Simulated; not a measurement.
# YN: response to strain

Aim: deform YN (equal xy, yz and zx engineering shear strains of -3 %) and compute stress, forces and field gradients with LAPW, PAW and all-electron datasets made for the crystal.

Program: an electronic-structure code. Level of theory: DFT PBE, scalar-relativistic. These are calculated values, not measurements.

## (1) The starting structure

It takes space group Fm-3m (No. 225, cubic). Conventional cell: a = 4.877 Å, b = 4.877 Å, c = 4.877 Å, α = 90.00°, β = 90.00°, γ = 90.00°. Y (site symmetry m-3m) is surrounded by 6 N at 2.44 Å. N (site symmetry m-3m) has 6 Y at 2.44 Å as nearest neighbours.

Coordinates:

```
CELL_PARAMETERS angstrom
0.00000 2.43850 2.43850
2.43850 0.00000 2.43850
2.43850 2.43850 0.00000
ATOMIC_POSITIONS crystal
Y 0.00000 0.00000 0.00000
N 0.50000 0.50000 0.50000
```

Atoms are numbered in the order of the input: Y1, N2.

## (2) After the deformation

Space group Fm-3m before, R-3m after.

## (3) All-electron LAPW

File input.yaml:

```yaml
crystal:
  lattice:
    - [-0.073155, 2.4019225, 2.4019225]
    - [2.4019225, -0.073155, 2.4019225]
    - [2.4019225, 2.4019225, -0.073155]
  atoms:
    - { symbol: "Y", position: [0.0, 0.0, 0.0] }
    - { symbol: "N", position: [0.5, 0.5, 0.5] }
kpoints:
  mp_grid: { grid: [9, 9, 9] }
  band_path:
    path:
      - [0.0, 0.0, 0.0]
      - [0.5, 0.5, 0.5]
      - [0.2579113083, 0.5, 0.7420886917]
      - [-0.2579113083, 0.2579113083, 0.5]
      - [0.0, 0.0, 0.5]
      - [0.0, 0.0, 0.0]
      - [-0.3789556542, 0.0, 0.3789556542]
      - [0.0, 0.3789556542, 0.6210443458]
      - [0.0, 0.5, 0.5]
    npoints: 5
scf:
  occupations: { method: fermi_dirac, width: 0.03 }
hamiltonian:
  xc: pbe
  pseudopotentials: { kind: all_electron, lapw: { basis_error: 0.0005 } }
output:
  forces: true
  stress: true
  eigenvalues: true
```

Started as:

```sh
$ dft run input.yaml --threads 1 --pin off --max-ram 3072MiB --backend cpu --events-out ev --progress --plain --runs-dir out
```

## (4) Frozen-core PAW

File input.yaml:

```yaml
crystal:
  lattice:
    - [-0.073155, 2.4019225, 2.4019225]
    - [2.4019225, -0.073155, 2.4019225]
    - [2.4019225, 2.4019225, -0.073155]
  atoms:
    - { symbol: "Y", position: [0.0, 0.0, 0.0] }
    - { symbol: "N", position: [0.5, 0.5, 0.5] }
kpoints:
  mp_grid: { grid: [9, 9, 9] }
scf:
  occupations: { method: fermi_dirac, width: 0.03 }
hamiltonian:
  xc: pbe
  pseudopotentials: { kind: paw }
output:
  forces: true
  stress: true
  eigenvalues: true
  efg: { contact_densities: true }
```

## (5) Datasets made for this crystal

Changes to input.yaml since step 4:

```diff
@@ -14,3 +14,3 @@
   xc: pbe
-  pseudopotentials: { kind: paw }
+  pseudopotentials: { kind: all_electron, datasets: crystal }
 output:
```

(Steps that only read results are left out.)

What does the calculation give? Wanted: pressure; largest shear or deviatoric stress.

As calculated:

| quantity | value |
| --- | --- |
| pressure | LAPW 3.01, PAW 2.98, crystal datasets 3.01 GPa |
| largest shear or deviatoric stress (LAPW) | 3.51 GPa |

The largest part of the stress beyond the pressure is 3.51 GPa in size; the atoms are carried along and not relaxed. No run of the undeformed cell stands beside it, so the pressure holds what the given cell had before the change. PAW: stress within 0.03 GPa of LAPW. Crystal datasets: stress within 0.01 GPa of LAPW.

Cost: 3 timed runs behind this (inputs of 2 atoms) needed 2.2 to 12 s of wall time each, on one thread of Intel Xeon Platinum 8488C (Sapphire Rapids). The hosts were shared with other jobs. The program was a development build.
